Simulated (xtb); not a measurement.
**CH8AlNS (SMILES [NH3+][AlH2-][CH2]S) at GFN1-xTB**

Aim: a structure relaxation of CH8AlNS. 

Program for the calculation: xtb 6.7.1.

3 further runs of the same task are left out: 3 set aside as unsound or not needed.

## Step 1: The system as given

CH8AlNS has 12 atoms, charge 0, and is taken as a singlet. SMILES: `[NH3+][AlH2-][CH2]S`. Geometry: a GFN2-xTB relaxation, a rough one for these elements and not checked as a minimum. This is one conformer, not always the lowest. The run starts from this shape.

Bond lengths: N1–Al2 2.055 Å, Al2–C3 2.033 Å, C3–S4 1.846 Å, N1–H5 1.026 Å, N1–H6 1.018 Å, N1–H7 1.019 Å, Al2–H8 1.566 Å, Al2–H9 1.547 Å, C3–H10 1.096 Å, C3–H11 1.097 Å, S4–H12 1.336 Å. Some angles: N1–Al2–C3 96.0°, Al2–C3–S4 101.6°, N1–Al2–H8 98.5°, N1–Al2–H9 102.1°, C3–Al2–H8 113.7°, C3–Al2–H9 118.4°, Al2–N1–H5 104.0°, Al2–N1–H6 115.0°, Al2–N1–H7 113.0°, Al2–C3–H10 120.9°.

## Step 2: A structure relaxation at GFN1-xTB

The input, coord:

```
$coord
     -1.864743945258      2.187622550912     -0.872505449001  n
     -0.476059805316      0.052798947922      2.058781023735  al
      2.689930652099     -1.126843688114      0.228808039170  c
      1.335034815264     -2.675001815714     -2.589548400358  s
     -1.479542172015      1.127864140222     -2.450124406884  h
     -3.758740850926      2.514167225247     -0.813300329516  h
     -0.969070453969      3.881232898324     -1.057660814692  h
     -2.616136846932     -1.988105266674      2.167742632081  h
     -0.192676475667      2.039562509047      4.184042612534  h
      3.961905306584     -2.516680560993      1.089823953333  h
      3.927361113026      0.336465736490     -0.560643946654  h
     -0.557261336891     -3.833101573930     -1.385452708269  h
$end
```

Command:

```sh
$ xtb coord --json -o vtight --gfn 1 --chrg 0 > xtb.out 2> xtb.err
```

Output:

```text
* xtb version 6.7.1
[...]
          :  # basis functions                  44          :
[...]
          :  # electrons                        26          :
[...]
          :  Hamiltonian                  GFN1-xTB          :
[...]
          :  net charge                          0          :
          :  unpaired electrons                  0          :
[...]
   *** convergence criteria satisfied after 9 iterations ***
[...]
   *** GEOMETRY OPTIMIZATION CONVERGED AFTER 16 ITERATIONS ***
[...]
   *** convergence criteria satisfied after 3 iterations ***
[...]
         ::                     SUMMARY                     ::
         :::::::::::::::::::::::::::::::::::::::::::::::::::::
         :: total energy             -14.629508225307 Eh    ::
         :: gradient norm              0.000066544596 Eh/a0 ::
         :: HOMO-LUMO gap              5.340789313467 eV    ::
         ::.................................................::
         :: SCC energy               -14.742963197157 Eh    ::
         :: -> electrostatic           0.026370616973 Eh    ::
         :: repulsion energy           0.117741264226 Eh    ::
         :: dispersion energy         -0.004286292375 Eh    ::
         :: halogen bond corr.         0.000000000000 Eh    ::
         :: add. restraining           0.000000000000 Eh    ::
         :: total charge               0.000000000000 e     ::
         :::::::::::::::::::::::::::::::::::::::::::::::::::::
[...]
        13        2.0000           -0.3684641             -10.0264 (HOMO)
        14                         -0.1721937              -4.6856 (LUMO)
[...]
     #   Z sym  total        # sym  WBO       # sym  WBO       # sym  WBO
 ---------------------------------------------------------------------------
     1   7 n    3.245 --     6 h    0.939     7 h    0.939     5 h    0.924
                             2 al   0.403
     2  13 al   3.225 --     8 h    0.853     9 h    0.848     3 c    0.845
                             1 n    0.403     4 s    0.154
     3   6 c    3.837 --     4 s    0.963    10 h    0.961    11 h    0.946
                             2 al   0.845
     4  16 s    2.166 --     3 c    0.963    12 h    0.950     2 al   0.154
     5   1 h    0.998 --     1 n    0.924
     6   1 h    0.956 --     1 n    0.939
     7   1 h    0.955 --     1 n    0.939
     8   1 h    0.970 --     2 al   0.853
     9   1 h    0.972 --     2 al   0.848
    10   1 h    1.012 --     3 c    0.961
[...]
          | TOTAL ENERGY              -14.629508225307 Eh   |
          | GRADIENT NORM               0.000066544596 Eh/α |
          | HOMO-LUMO GAP               5.340789313467 eV   |
           -------------------------------------------------
[...]
```

Standard error:

```text
normal termination of xtb
```

It took 0.12 s on 1 thread of AMD EPYC 9R45 (Zen 5), shared host.

Steps, from the record of the run:

```
step  energy from the first frame kept (eV)
   0                                 0.0000
   1                                -0.0446
   2                                -0.0545
   3                                -0.0570
   4                                -0.0583
   5                                -0.0590
   6                                -0.0596
   7                                -0.0599
   8                                -0.0601
   9                                -0.0601
  10                                -0.0602
  11                                -0.0602
  12                                -0.0602
  13                                -0.0603
  14                                -0.0603
  15                                -0.0603
```

After the run. Bond lengths: N1–Al2 2.097 Å, Al2–C3 1.990 Å, C3–S4 1.844 Å, N1–H5 1.016 Å, N1–H6 1.011 Å, N1–H7 1.011 Å, Al2–H8 1.561 Å, Al2–H9 1.571 Å, C3–H10 1.096 Å, C3–H11 1.099 Å, S4–H12 1.335 Å. Some angles: N1–Al2–C3 97.2°, Al2–C3–S4 105.5°, N1–Al2–H8 98.6°, N1–Al2–H9 100.0°, C3–Al2–H8 117.1°, C3–Al2–H9 119.7°, Al2–N1–H5 105.4°, Al2–N1–H6 115.3°, Al2–N1–H7 115.8°, Al2–C3–H10 120.6°.

## Step 3: Summary of results

Level: GFN1-xTB.

| quantity | value |
| --- | --- |
| total energy at the end | -14.62951 Eh |
| dipole moment | 4.80 D |
| HOMO energy | -10.03 eV |
| LUMO energy | -4.69 eV |
| HOMO–LUMO gap | 5.34 eV |
| dispersion energy | -11.25 kJ/mol |

At the final geometry: Bond lengths: N1–Al2 2.097 Å, Al2–C3 1.990 Å, C3–S4 1.844 Å, N1–H5 1.016 Å, N1–H6 1.011 Å, N1–H7 1.011 Å, Al2–H8 1.561 Å, Al2–H9 1.571 Å, C3–H10 1.096 Å, C3–H11 1.099 Å, S4–H12 1.335 Å. Some angles: N1–Al2–C3 97.2°, Al2–C3–S4 105.5°, N1–Al2–H8 98.6°, N1–Al2–H9 100.0°, C3–Al2–H8 117.1°, C3–Al2–H9 119.7°, Al2–N1–H5 105.4°, Al2–N1–H6 115.3°, Al2–N1–H7 115.8°, Al2–C3–H10 120.6°. The optimisation took 16 steps and changed the energy by -0.060 eV. Mulliken charges run from -0.43 on N1 to +0.27 on Al2.
